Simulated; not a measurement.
# MgZn5S6: a closer look at a trial structure

Aim: for this structure of MgZn5S6, compute bands, density of states and charges, tighten the relaxation and compute its phonons.

Program: an electronic-structure code. Level of theory: DFT PBE, scalar-relativistic, plane waves, PAW. These are calculated values, not measurements.

## 1. The structure to begin with

Symmetry: P3m1, No. 156, trigonal system. The conventional cell has a = 3.877 Å, b = 3.877 Å, c = 19.032 Å, α = 90.00°, β = 90.00°, γ = 120.00°. Mg (site symmetry 3m) has 4 S at 2.41 to 2.47 Å as nearest neighbours. Zn (site symmetry 3m) is surrounded by 4 S at 2.36 to 2.37 Å. Around S (site symmetry 3m) lie 1 Zn at 2.36 Å and 3 Mg at 2.41 Å. Around S (site symmetry 3m) lie 4 Zn at 2.36 to 2.37 Å. Only part of the 12 independent sites is listed.

As a file:

```cif
data_structure
_symmetry_space_group_name_H-M 'P 1'
_symmetry_Int_Tables_number 1
_cell_length_a 3.8767
_cell_length_b 3.8767
_cell_length_c 19.0321
_cell_angle_alpha 90.000
_cell_angle_beta 90.000
_cell_angle_gamma 120.000
_cell_volume 247.71
loop_
_atom_site_label
_atom_site_type_symbol
_atom_site_fract_x
_atom_site_fract_y
_atom_site_fract_z
_atom_site_occupancy
Mg1 Mg 0.33333 0.66667 0.16655 1
Zn1 Zn 0.00000 0.00000 0.99591 1
Zn2 Zn 0.00000 0.00000 0.50213 1
Zn3 Zn 0.66667 0.33333 0.66682 1
Zn4 Zn 0.66667 0.33333 0.33767 1
Zn5 Zn 0.33333 0.66667 0.83122 1
S1 S 0.00000 0.00000 0.11966 1
S2 S 0.00000 0.00000 0.62629 1
S3 S 0.33333 0.66667 0.29644 1
S4 S 0.66667 0.33333 0.79073 1
S5 S 0.66667 0.33333 0.46143 1
S6 S 0.33333 0.66667 0.95514 1
```

The cell was relaxed beforehand at this level, from a generated guess; it is a trial structure. At a tolerance of 0.02 Å it has space group P3m1 (No. 156); it has 20.64 Å³/atom, an uncorrected energy of -0.92 eV/atom over the elements.

## 2. Static run: bands, density of states and charges

input.yaml reads:

```yaml
crystal:
  lattice:
    - [3.8767270994, 0.0, 0.0]
    - [-1.9383635497, 3.3573441516, 0.0]
    - [0.0, 0.0, 19.0320949971]
  atoms:
    - { symbol: Mg, position: [0.3333333333, 0.6666666667, 0.1665510649] }
    - { symbol: Zn, position: [0.0, 0.0, 0.9959130139] }
    - { symbol: Zn, position: [0.0, 0.0, 0.5021333815] }
    - { symbol: Zn, position: [0.6666666667, 0.3333333333, 0.6668207647] }
    - { symbol: Zn, position: [0.6666666667, 0.3333333333, 0.3376654703] }
    - { symbol: Zn, position: [0.3333333333, 0.6666666667, 0.8312198176] }
    - { symbol: S, position: [0.0, 0.0, 0.1196553576] }
    - { symbol: S, position: [0.0, 0.0, 0.6262935995] }
    - { symbol: S, position: [0.3333333333, 0.6666666667, 0.2964434297] }
    - { symbol: S, position: [0.6666666667, 0.3333333333, 0.7907283733] }
    - { symbol: S, position: [0.6666666667, 0.3333333333, 0.4614318276] }
    - { symbol: S, position: [0.3333333333, 0.6666666667, 0.9551438994] }
basis:
  ecutwfc: 420
kpoints:
  mp_grid: { grid: [12, 12, 2] }
  band_path:
    path:
      - [[0.0, 0.0, 0.0], [0.5, 0.0, 0.0], [0.33333333, 0.33333333, 0.0], [0.0, 0.0, 0.0], [0.0, 0.0, 0.5], [0.5, 0.0, 0.5], [0.33333333, 0.33333333, 0.5], [0.0, 0.0, 0.5]]
      - [[0.5, 0.0, 0.5], [0.5, 0.0, 0.0]]
      - [[0.33333333, 0.33333333, 0.5], [0.33333333, 0.33333333, 0.0]]
    npoints: 10
hamiltonian:
  xc: pbe
scf:
  occupations: { method: gaussian, width: 0.02 }
  n_extra_bands: 30
output:
  forces: true
  stress: true
  eigenvalues: true
  populations: true
  dos: { projected: true, de: 0.02, nscf_kmesh: { grid: [18, 18, 3] } }
  bader: false
  write_density: true
  write_potential: true
  elf: true
  volumetric_format: npy
```

Command:

```console
> dft run input.yaml --threads 4 --pin off --max-ram 8192MiB --backend cpu --events-out ev --progress --plain --runs-dir out
```

What it wrote:

```text
Warning: RAYON_NUM_THREADS=4 ignored (pool sized by the plan → 4); use --threads N
scf.n_extra_bands = 30 over 53 filled bands (N_el = 106.0): the run solves 83 bands
Engine: dft, x86_64-unknown-linux-gnu
Pseudopotentials: kind: paw
Pseudopotential: Mg, paw, valence charge 10, recommended cutoff 420 eV (normal), Mg.paw
Pseudopotential: Zn, paw, valence charge 12, recommended cutoff 420 eV (normal), Zn.paw
Pseudopotential: S, paw, valence charge 6, recommended cutoff 420 eV (normal), S.paw
Functional definition: PBE
  parameter kappa = 0.804
  parameter beta = 0.06672455060314922
  exchange = pbe_x(kappa = kappa, mu = beta*pi^2/3)
  correlation = pbe_c(beta = beta)
Crystal: 12 atoms, lattice volume = 247.712 Å³
Basis set: ecut = 420 eV, 4911 PW (Γ), exchange–correlation on 54×54×256 points (8 copies of the dense FFT grid, shifted against one another)
Bands: 83, of which v1, the nominal top of the filled ones, is band 53 counted from 1 (52 counted from 0)
Symmetry: 6 space group operations
Space group: P3m1 (ITA 156), of the structure as read, at distance tolerance 6.3e-5 Å
k-points: 38 of 288 (time reversal used)
Non-local potential: Mg, projectors of the file, l = 0: 3, l = 1: 2, l = 2: 1
Non-local potential: Zn, projectors of the file, l = 0: 2, l = 1: 2, l = 2: 3, l = 3: 1
Non-local potential: S, projectors of the file, l = 0: 2, l = 1: 2, l = 2: 2
PAW form: soft (Blöchl's): semilocal exchange-correlation on the pseudo side does not see the compensation charge
PAW one-centre angular grid: Mg, 110 points (default); XC on 64 Gauss nodes
PAW one-centre angular grid: Zn, 590 points (default); XC on 64 Gauss nodes
PAW one-centre angular grid: S, 110 points (default); XC on 64 Gauss nodes
Initial density: superposition of atomic densities (neutral atoms: chi_scale 0, normalization atom), corrected by the library's trained network
Initial wavefunctions: pseudopotential atomic-orbital guess
Functional: x = pbe(κ = 0.804, μ = 0.2195149727645171), c = pbe(β = 0.06672455060314922)
SCF iter   1: F=—  HF=-23942.309546 eV  |F-HF|=—  |Δ(HF+E_count)|=         —  Δρ=6.94e-4  dr2=3.39e-3  ethr=1.77e-3  ⟨swp⟩=6.1  Hψ=14590  notcnv=0  defer=347
preconditioner: auto → Resta (q_TF=auto, 2.368 Å⁻¹)  ε∞=4.3  [insulator: Δε(μ)=2.098 eV  Ē_g=12.800 eV  σ=0.020 eV  W_gap=1.00  n_scr=68 (ndim 8)  ℏωp=23.4 eV  f_vac=0.034  D(μ)=0.00/eV (n_scr^D=0)  ε∞_Penn≈4.3]
SCF iter   2: F=—  HF=-23942.308787 eV  |F-HF|=—  |Δ(HF+E_count)|=   7.59e-4  Δρ=4.08e-4  dr2=7.40e-4  ethr=3.19e-6  ⟨swp⟩=2.1  Hψ=5655  notcnv=0  defer=754
SCF iter   3: F=—  HF=-23942.308842 eV  |F-HF|=—  |Δ(HF+E_count)|=   5.52e-5  Δρ=1.72e-4  dr2=6.69e-5  ethr=6.98e-7  ⟨swp⟩=2.0  Hψ=4284  notcnv=0  defer=754
SCF iter   4: F=—  HF=-23942.308864 eV  |F-HF|=—  |Δ(HF+E_count)|=   2.20e-5  Δρ=9.16e-5  dr2=2.46e-5  ethr=6.32e-8  ⟨swp⟩=2.0  Hψ=4283  notcnv=0  defer=754
SCF iter   5: F=—  HF=-23942.308865 eV  |F-HF|=—  |Δ(HF+E_count)|=   1.45e-6  Δρ=4.25e-5  dr2=6.53e-6  ethr=2.32e-8  ⟨swp⟩=2.0  Hψ=4232  notcnv=0  defer=754
SCF iter   6: F=—  HF=-23942.308868 eV  |F-HF|=—  |Δ(HF+E_count)|=   2.38e-6  Δρ=1.45e-5  dr2=9.98e-7  ethr=6.16e-9  ⟨swp⟩=2.0  Hψ=3920  notcnv=0  defer=754
SCF iter   7: F=-23942.308869 eV  HF=-23942.308868 eV  |F-HF|=2.76e-8  |Δ(HF+E_count)|=   7.13e-7  Δρ=4.14e-6  dr2=5.77e-8  ethr=9.43e-11  ⟨swp⟩=14.3  Hψ=25278  notcnv=0
SCF 1 converged in 7 iterations: F = -23942.308869 eV  dr2 = 5.77e-8
NSCF: frozen V_eff on 93 k-points
NSCF: frozen V_eff on 101 k-points
SCF converged after 7 iterations
Free energy (F): -23942.308869 eV
Harris-Foulkes:  -23942.308868 eV  (|F-HF|=2.76e-8)
Internal energy: -23942.308869 eV  (E = F + TS)
E sigma→0 (E₀):  -23942.308869 eV
Fermi energy:    6.157371 eV
--- Per-component energies (eV) ---
  E_band       = -370.483297
  E_kinetic    = 1372.566158
  E_local      = -12371.452085  (includes V_loc(G=0)·N_el)
  E_nonlocal   = 3338.912230
  E_hartree    = 5079.366773
  E_xc         = -1297.184170
  E_vxc        = -821.301563  (∫ρ·V_xc dr)
  E_paw        = -13037.258880  (= ΣΔE_a)
  E_vpaw       = -2047.942743  (= ΣTr[D̂ρ^β])
  E_aug_tail   = -0.001749  (compensation charges beyond the density's cutoff)
  E_ewald      = -7027.257145
  E_smearing   = -0.000000  (= −TS)
  E_closure    = -0.000000  (closes the sum)
  Σ components = -23942.308869   (vs F -23942.308869, Δ=0.00e0)
--- Forces (eV/Å), atoms counted from 1 ---
  atom   1  Mg     0.00000000     0.00000000    -0.00260276
  atom   2  Zn     0.00000000    -0.00000000     0.00139618
  atom   3  Zn     0.00000000     0.00000000     0.00076640
  atom   4  Zn     0.00000000    -0.00000000     0.00122439
  atom   5  Zn     0.00000000     0.00000000     0.00047788
  atom   6  Zn    -0.00000000    -0.00000000     0.00136019
  atom   7  S      0.00000000     0.00000000    -0.00066782
  atom   8  S      0.00000000     0.00000000    -0.00071923
  atom   9  S      0.00000000    -0.00000000     0.00258639
  atom  10  S      0.00000000     0.00000000    -0.00120132
  atom  11  S     -0.00000000    -0.00000000    -0.00101371
  atom  12  S     -0.00000000     0.00000000    -0.00168011
  max |Σ_I F_I| component: 7.35e-5 eV/Å
--- Stress (GPa, compression-positive) ---
        0.000233       0.000000       0.000000
        0.000000       0.000233      -0.000000
        0.000000       0.000000       0.000091
  P = ⅓ Tr σ = 0.0002 GPa (0.002 kbar)
--- Band table (eV; the first three rows and the last of 38) ---
  k-point 0: bands = ["-69.2865", "-36.0429", "-36.0429", "-36.0391", "-7.7094", "-7.5462", "-7.3797", "-7.0841", "-6.9749", "-6.6690", "-1.0414", "-1.0351", "-1.0351", "-1.0298", "-1.0190", "-1.0190", "-0.9794", "-0.9794", "-0.9648", "-0.9648", "-0.9451", "-0.9426", "-0.9426", "-0.8294", "-0.6094", "-0.6094", "-0.5952", "-0.5952", "-0.5833", "-0.5833", "-0.5737", "-0.5737", "-0.5540", "-0.5540", "-0.5036", "0.2374", "1.2217", "1.6259", "3.2995", "3.6689", "4.2367", "4.2367", "4.3817", "4.3817", "4.5177", "4.5177", "4.7652", "4.7652", "4.9281", "4.9281", "5.0451", "5.1013", "5.1013", "7.2133", "8.1728", "8.2433", "8.3378", "8.4613", "9.5708", "11.4216", "11.5259", "11.5259", "11.6620", "11.7433", "11.8353", "11.8353", "11.8849", "11.8849", "12.0533", "12.0533", "12.3134", "12.3134", "12.5981", "12.8147", "12.8147", "13.0569", "13.9687", "15.2832", "15.2832", "15.7729", "15.7729", "16.3369", "16.3369"]
  k-point 1: bands = ["-69.2865", "-36.0429", "-36.0429", "-36.0391", "-7.7011", "-7.5777", "-7.3139", "-7.1710", "-6.9221", "-6.6776", "-1.0417", "-1.0351", "-1.0351", "-1.0238", "-1.0189", "-1.0189", "-0.9795", "-0.9795", "-0.9705", "-0.9647", "-0.9647", "-0.9426", "-0.9426", "-0.7659", "-0.6094", "-0.6094", "-0.5951", "-0.5951", "-0.5863", "-0.5833", "-0.5833", "-0.5737", "-0.5737", "-0.5540", "-0.5540", "0.4467", "0.7941", "2.2025", "2.6201", "4.2422", "4.2422", "4.3478", "4.3591", "4.3591", "4.5586", "4.5586", "4.6653", "4.7197", "4.7197", "4.9605", "4.9605", "5.0906", "5.0906", "7.5977", "7.6757", "8.2745", "8.4118", "8.5116", "9.5805", "11.5501", "11.5501", "11.5643", "11.6291", "11.7368", "11.7368", "11.8212", "11.9629", "11.9629", "12.0611", "12.0611", "12.1645", "12.3086", "12.3086", "12.8037", "12.8037", "13.4985", "13.7793", "15.3714", "15.3714", "15.7861", "15.7861", "16.1292", "16.1292"]
  k-point 2: bands = ["-69.2865", "-36.0431", "-36.0429", "-36.0391", "-7.6661", "-7.5058", "-7.3411", "-7.0530", "-6.9466", "-6.6427", "-1.0439", "-1.0371", "-1.0258", "-1.0224", "-1.0138", "-1.0091", "-0.9754", "-0.9685", "-0.9619", "-0.9527", "-0.9444", "-0.9317", "-0.9299", "-0.8235", "-0.6185", "-0.6115", "-0.6023", "-0.5944", "-0.5900", "-0.5854", "-0.5755", "-0.5708", "-0.5624", "-0.5519", "-0.4783", "0.3003", "1.2487", "1.6483", "3.2313", "3.5499", "3.9366", "4.0852", "4.1555", "4.2065", "4.2915", "4.4232", "4.4930", "4.6533", "4.6980", "4.7249", "4.8605", "5.0053", "5.0467", "7.6356", "8.4722", "8.5628", "8.6563", "8.7953", "9.8093", "11.0976", "11.1954", "11.5137", "11.6504", "11.7530", "11.8325", "11.9100", "11.9935", "12.0217", "12.0229", "12.1170", "12.2633", "12.4234", "12.5251", "12.8517", "12.9885", "13.0531", "13.8999", "14.7909", "14.9524", "15.5316", "15.7975", "16.0149", "16.2152"]
  k-point 37: bands = ["-69.2864", "-36.0453", "-36.0447", "-36.0387", "-6.6940", "-6.6703", "-6.6630", "-6.6620", "-6.5294", "-6.2109", "-0.9582", "-0.9234", "-0.9149", "-0.8919", "-0.8861", "-0.8548", "-0.8321", "-0.8230", "-0.8165", "-0.7012", "-0.6810", "-0.6784", "-0.6392", "-0.6355", "-0.6291", "-0.6237", "-0.6060", "-0.5956", "-0.5759", "-0.5695", "-0.3743", "-0.3458", "-0.3062", "-0.3054", "-0.2907", "0.6299", "0.6393", "0.6724", "0.6763", "0.8526", "1.8419", "1.9773", "2.1247", "2.2646", "2.3039", "2.6383", "2.7848", "3.3431", "3.4511", "3.5355", "3.5925", "3.6981", "3.7153", "9.5592", "9.7747", "9.8794", "9.9321", "10.0510", "10.4576", "11.0421", "11.3815", "11.4530", "11.5707", "11.5713", "12.0453", "12.5208", "12.7609", "12.9245", "13.0917", "13.4566", "13.7056", "13.7414", "14.2296", "14.3724", "14.5094", "14.6782", "14.8578", "15.2045", "15.2908", "15.5208", "15.7100", "15.8688", "16.1342"]
--- Löwdin populations: 12 sites ---
  site symbol       q [e]
     0     Mg      8.5806
     1     Zn     10.7270
     2     Zn     10.7302
     3     Zn     10.7286
     4     Zn     10.7328
     5     Zn     10.7303
     6      S      7.2515
     7      S      7.0787
     8      S      7.1286
     9      S      7.0755
    10      S      7.0773
    11      S      7.0754
  spilling = 0.010222 (of n_electrons = 106.000000)
```

Wall time 89 s (4 threads of Intel Xeon Platinum 8259CL at 2.50GHz (Skylake/Cascade Lake), shared host); peak memory 1.8 GiB.

By site:

| atom | Löwdin electrons |
| --- | --- |
| Mg1 | 8.58 |
| Zn2 | 10.73 |
| Zn3 | 10.73 |
| Zn4 | 10.73 |
| Zn5 | 10.73 |
| Zn6 | 10.73 |
| S7 | 7.25 |
| S8 | 7.08 |
| S9 | 7.13 |
| S10 | 7.08 |
| S11 | 7.08 |
| S12 | 7.08 |

The Löwdin counts miss 1.08 of the 106 electrons, which the atomic orbitals do not span, so they are no charges.

From bands.tsv, the levels nearest the gap at the path's corners, in eV from the valence-band top:

| point | band 50 | band 51 | band 52 | band 53 | band 54 | band 55 | band 56 | band 57 |
| --- | --- | --- | --- | --- | --- | --- | --- | --- |
| Γ | -0.17 | -0.06 | 0.00 | 0.00 | 2.11 | 3.07 | 3.14 | 3.24 |
| M | -1.21 | -1.06 | -0.96 | -0.79 | 3.49 | 3.59 | 3.81 | 3.87 |
| K | -1.72 | -1.39 | -1.34 | -1.34 | 4.33 | 4.43 | 4.67 | 5.29 |
| Γ | -0.17 | -0.06 | 0.00 | 0.00 | 2.11 | 3.07 | 3.14 | 3.24 |
| A | -0.14 | -0.14 | -0.01 | -0.01 | 2.50 | 2.57 | 3.17 | 3.31 |
| L | -1.15 | -1.03 | -0.94 | -0.83 | 3.38 | 3.57 | 3.88 | 3.91 |
| H | -1.57 | -1.51 | -1.40 | -1.39 | 4.46 | 4.67 | 4.78 | 4.83 |
| A | -0.14 | -0.14 | -0.01 | -0.01 | 2.50 | 2.57 | 3.17 | 3.31 |
| L | -1.15 | -1.03 | -0.94 | -0.83 | 3.38 | 3.57 | 3.88 | 3.91 |
| M | -1.21 | -1.06 | -0.96 | -0.79 | 3.49 | 3.59 | 3.81 | 3.87 |
| H | -1.57 | -1.51 | -1.40 | -1.39 | 4.46 | 4.67 | 4.78 | 4.83 |
| K | -1.72 | -1.39 | -1.34 | -1.34 | 4.33 | 4.43 | 4.67 | 5.29 |

Highest filled and lowest empty level along the path:

```
distance (1/Å)  highest filled (eV)  lowest empty (eV)
          0.00                 0.00               2.11
          0.37                -0.28               3.44
          0.75                -0.72               3.47
          1.04                -0.92               3.65
          1.26                -1.12               4.11
          1.48                -1.34               4.33
          1.91                -0.67               4.33
          2.34                -0.12               2.82
          2.59                 0.00               2.13
          2.66                -0.01               2.29
          2.72                -0.01               2.50
          3.10                -0.31               3.60
          3.47                -0.76               3.51
          3.77                -0.91               3.51
          3.98                -1.11               4.09
          4.20                -1.39               4.46
          4.63                -0.68               4.34
          5.06                -0.15               3.08
          5.29                -0.83               3.38
          5.36                -0.81               3.41
          5.43                -0.79               3.48
          5.48                -1.38               4.44
          5.54                -1.35               4.37
          5.61                -1.34               4.33
```

Counts of states by energy window (eV from the valence-band top), total and by projection:

```
from  to  total  Zn 4s  Zn 3d   S 3p
  -6  -5  35.93   0.26  34.12   1.29
  -5  -4   5.93   1.44   0.69   3.55
  -4  -3   4.17   0.48   0.52   2.66
  -3  -2   7.69   0.23   0.56   6.41
  -2  -1  11.96   0.12   0.73  10.57
  -1   0   6.25   0.02   0.46   5.57
   0   1   0.01   0.00   0.00   0.00
   1   2   0.00   0.00   0.00   0.00
   2   3   0.13   0.07   0.00   0.02
   3   4   2.71   1.05   0.01   0.45
   4   5   7.95   2.42   0.02   1.37
   5   6   6.40   1.10   0.01   0.83
   6   7   7.95   0.42   0.01   0.49
   7   8   9.89   0.26   0.01   0.35
```

A further 34 or so states lie below the table's range.

Density in a lattice plane of the grid's cell (edges 3.88 and 19.03 Å, at 0.667 of the third edge), which holds Mg and Zn and S.

Ten even steps from ' ' (0.01 e/Å³) to '@' (13.53 e/Å³):
```
            
            
    %%      
    ..      
            
            
            
            
            
            
            
            
            
            
            
            
    @@      
            
            
            
```
Columns run along the first of these edges and rows up along the second, over one cell in 6 and 20 even steps from the bottom left corner. Atoms in the plane (fractional): Mg at (0.33, 0.17), Zn at (0.33, 0.83), S at (0.33, 0.30), S at (0.33, 0.96).

ELF in the same plane.

Ten even steps from '0' (0.01) to '9' (0.92):
```
680861
168610
110122
510157
310135
100011
410145
500057
000001
310133
610167
100012
278721
680861
399930
002001
713168
620167
100011
288821
```
Columns run along the first of these edges and rows up along the second, over one cell in 6 and 20 even steps from the bottom left corner. Atoms in the plane (fractional): Mg at (0.33, 0.17), Zn at (0.33, 0.83), S at (0.33, 0.30), S at (0.33, 0.96).

Both are smooth fields of the valence electrons: close to the nuclei they are not physical.

Maxima of ELF outside the ion cores: 0.92 on the S–Mg line, 0.9 Å from S; 0.90 on the S–Zn line, 0.8 Å from S.

(Continued in part 2 of 4.)
